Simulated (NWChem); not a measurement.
Ionisation of norbornene (C7H10)

SMILES: C1[C@@H]2C[C@@H](CC2)C=1
```xyz
17

C      0.3314    -1.3262    -0.6704
C      0.3314    -1.3262     0.6704
C     -0.3311    -0.0412     1.1214
C      0.6670     1.1023     0.7744
C      0.6670     1.1023    -0.7744
C     -0.3311    -0.0412    -1.1214
C     -1.3661     0.1418     0.0000
H      0.8202    -2.0451    -1.3315
H      0.8202    -2.0451     1.3315
H     -0.7004    -0.0217     2.1560
H      1.6617     0.9232     1.2080
H      0.3041     2.0620     1.1750
H      1.6617     0.9232    -1.2080
H      0.3041     2.0620    -1.1750
H     -0.7004    -0.0217    -2.1560
H     -2.1387    -0.6415     0.0000
H     -1.8437     1.1356     0.0000
```
Charge 0, spin multiplicity 1.

Program: NWChem. All single points use one geometry, from PBE0/def2-SVP, held to Cs symmetry and with no frequency check, so it may be a saddle point. It is one conformer; others weren't searched.

Basis set: def2-SVP. The species with one electron less has spin multiplicity 2 and keeps the geometry of the parent. Δ marks differences of total energies (open shells unrestricted; coupled cluster on restricted open-shell references). −ε marks an orbital energy of the parent. That orbital need not have the symmetry of the hole or added electron in the Δ rows.

The correlated methods keep 7 core orbitals frozen. B3LYP has NWChem's definition, with VWN1-RPA local correlation. No SCF solution was tested for a lower state.

Problem. One of these methods gave a first vertical ionisation energy of 9.21 eV. Which?
A) −ε(HOMO) of PBE
B) ΔB3LYP
C) −ε(HOMO) of HF
D) −ε(HOMO) of B3LYP

Solution. C, −ε(HOMO) of HF. The others give 6.53 (−ε(HOMO) of B3LYP), 5.64 (−ε(HOMO) of PBE), 8.83 (ΔB3LYP).
